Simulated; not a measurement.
Task: energies of removing a hydrogen of C2H7Al2Cl, SMILES [AlH2][CH2][AlH][CH2]Cl, with the DFT code, driven from Python. Give the script and its output. Level of theory (for the species named): r2SCAN, STO-3G basis, multiplicity 1.

```
atom    x (Å)    y (Å)    z (Å)
  Al  -1.8050   0.8949  -0.6802
   C  -0.8665  -0.7716  -0.9396
  Al   0.3504  -1.0252   0.5770
   C   1.8561   0.3498   0.9586
  Cl   2.8311   0.5038  -0.4816
   H  -1.7028   2.1258  -1.7689
   H  -2.7313   1.1561   0.6100
   H  -1.5410  -1.5971  -0.9893
   H  -0.2779  -0.7072  -1.8406
   H   0.2687  -2.3253   1.5333
   H   1.2864   1.3121   1.2043
   H   2.4089   0.0288   1.8508
```

`c2h7al2cl_bde.py`
```python
import dft as az
from ase import Atoms

BASIS_SET = "STO-3G"
FUNCTIONAL = "r2scan"


def energy(molecule, charge=0, unpaired=0):
    calc = (
        molecule.calculation()
        .basis(gaussian=BASIS_SET)
        .functional(FUNCTIONAL)
    )
    if charge:
        calc = calc.charge(charge)
    if unpaired:
        calc = calc.spin("collinear", total=unpaired)
    return calc.run(threads=1).report["free_energy_ev"]

def without(molecule, index):
    rest = az.Crystal.molecule()
    for i, site in enumerate(molecule.cartesian_sites):
        if i != index:
            rest = rest.atom(site.symbol, site.position_ang)
    return rest


def main() -> None:
    atoms = Atoms(["Al", "C", "Al", "C", "Cl", "H", "H", "H", "H", "H", "H", "H"], positions=[
        (-1.805, 0.8949, -0.6802),
        (-0.8665, -0.7716, -0.9396),
        (0.3504, -1.0252, 0.577),
        (1.8561, 0.3498, 0.9586),
        (2.8311, 0.5038, -0.4816),
        (-1.7028, 2.1258, -1.7689),
        (-2.7313, 1.1561, 0.61),
        (-1.541, -1.5971, -0.9893),
        (-0.2779, -0.7072, -1.8406),
        (0.2687, -2.3253, 1.5333),
        (1.2864, 1.3121, 1.2043),
        (2.4089, 0.0288, 1.8508),
    ])
    c2h7al2cl = az.Crystal.molecule_from_ase(atoms)

    whole = energy(c2h7al2cl, 0)
    hydrogen = energy(az.Crystal.molecule().atom("H", (0, 0, 0)), 0, 1)
    print(f"E(molecule) = {whole:.5f} eV, E(H) = {hydrogen:.5f} eV")
    for index in [6, 8, 9]:
        radical = energy(without(c2h7al2cl, index), 0, 1)
        print(f"H{index}: homolysis {(radical + hydrogen - whole):.3f} eV")
        anion = energy(without(c2h7al2cl, index), -1)
        print(f"H{index}: loss of a proton {(anion - whole):.3f} eV")


if __name__ == "__main__":
    main()
```

```console
$ python c2h7al2cl_bde.py
E(molecule) = -27580.36695 eV, E(H) = -12.69301 eV
H6: homolysis 5.550 eV
H6: loss of a proton 23.883 eV
H8: homolysis 5.987 eV
H8: loss of a proton 22.048 eV
H9: homolysis 5.287 eV
H9: loss of a proton 22.688 eV
```

What to keep in mind:
- These settings explore the input space; basis and method may be short of convergence.
- The geometry is a force-field or estimated start, not a minimum of this method, and the basis set is short of its limit. All parts are taken at fixed geometry, without zero-point energy.
- Anions want diffuse functions, which this basis lacks.
- Wall time of the script: 34 s on 1 thread of Arm Neoverse V2, with other jobs on the host, peak memory 0.26 GiB.
